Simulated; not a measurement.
# LuF3 (P-3m1): a single-point run

Aim: a sound single-point run of LuF3 (P-3m1). The structure is shown as the input types it.

Program: an electronic-structure code. Level of theory: DFT PBE, scalar-relativistic, plane waves, PAW. These are calculated values, not measurements.

## Step 1: The structure to begin with

It takes space group P-3m1 (No. 164, trigonal). The conventional cell has a = 3.926 Å, b = 3.926 Å, c = 4.309 Å, α = 90.00°, β = 90.00°, γ = 120.00°. F (site symmetry 3m) is surrounded by 3 Lu at 2.31 Å. F (site symmetry -3m) has 2 Lu at 2.15 Å as nearest neighbours. Lu (site symmetry -3m) has 8 F at 2.15 to 2.31 Å as nearest neighbours.

The cell carries a charge of -6 e.

As a file:

```cif
data_structure
_symmetry_space_group_name_H-M 'P 1'
_symmetry_Int_Tables_number 1
_cell_length_a 3.9259
_cell_length_b 3.9259
_cell_length_c 4.3092
_cell_angle_alpha 90.000
_cell_angle_beta 90.000
_cell_angle_gamma 120.000
_cell_volume 57.52
loop_
_atom_site_label
_atom_site_type_symbol
_atom_site_fract_x
_atom_site_fract_y
_atom_site_fract_z
_atom_site_occupancy
F1 F 0.33333 0.66667 0.60474 1
F2 F 0.66667 0.33333 0.39526 1
F3 F 0.00000 0.00000 0.00000 1
Lu1 Lu 0.00000 0.00000 0.50000 1
```

## Step 2: The run

Input file input.yaml:

```yaml
crystal:
  lattice:
    - [3.925945260042, 0.0, 0.0]
    - [-1.962972630021, 3.399968329064, 0.0]
    - [0.0, 0.0, 4.3091812136]
  atoms:
    - { symbol: F, position: [0.3333333333333, 0.6666666666667, 0.6047354755] }
    - { symbol: F, position: [0.6666666666667, 0.3333333333333, 0.3952645245] }
    - { symbol: F, position: [0.0, 0.0, 0.0] }
    - { symbol: Lu, position: [0.0, 0.0, 0.5] }
basis:
  ecutwfc: 420
  ecutrho_ratio: 4
kpoints:
  mp_grid: { grid: [10, 10, 8] }
hamiltonian:
  xc: pbe
scf:
  occupations: { method: gaussian, width: 0.05 }
  max_iter: 60
output:
  forces: true
  stress: true
total_charge: -6
```

Run with:

```bash
$ dft run input.yaml --threads 2 --pin off --max-ram 3072MiB --backend cpu --events-out ev --progress --plain --runs-dir out
```

Q: Will this input give a usable result? If not, why, and what should change?

This run ends as converged. It gives a pressure of 18 GPa, which is large; a structure far from rest gives such values too, whatever the setting.

In the input, total_charge is -6. The typed charge changes the electron count, so this is no longer the system that was meant.

To check: delete total_charge (the default then holds).

The run behind this (4 atoms in its input) took 9.4 s of wall time on 2 threads of Intel Xeon Platinum 8488C (Sapphire Rapids), with a peak memory of 0.48 GiB. The host was shared, and the program was a development build.
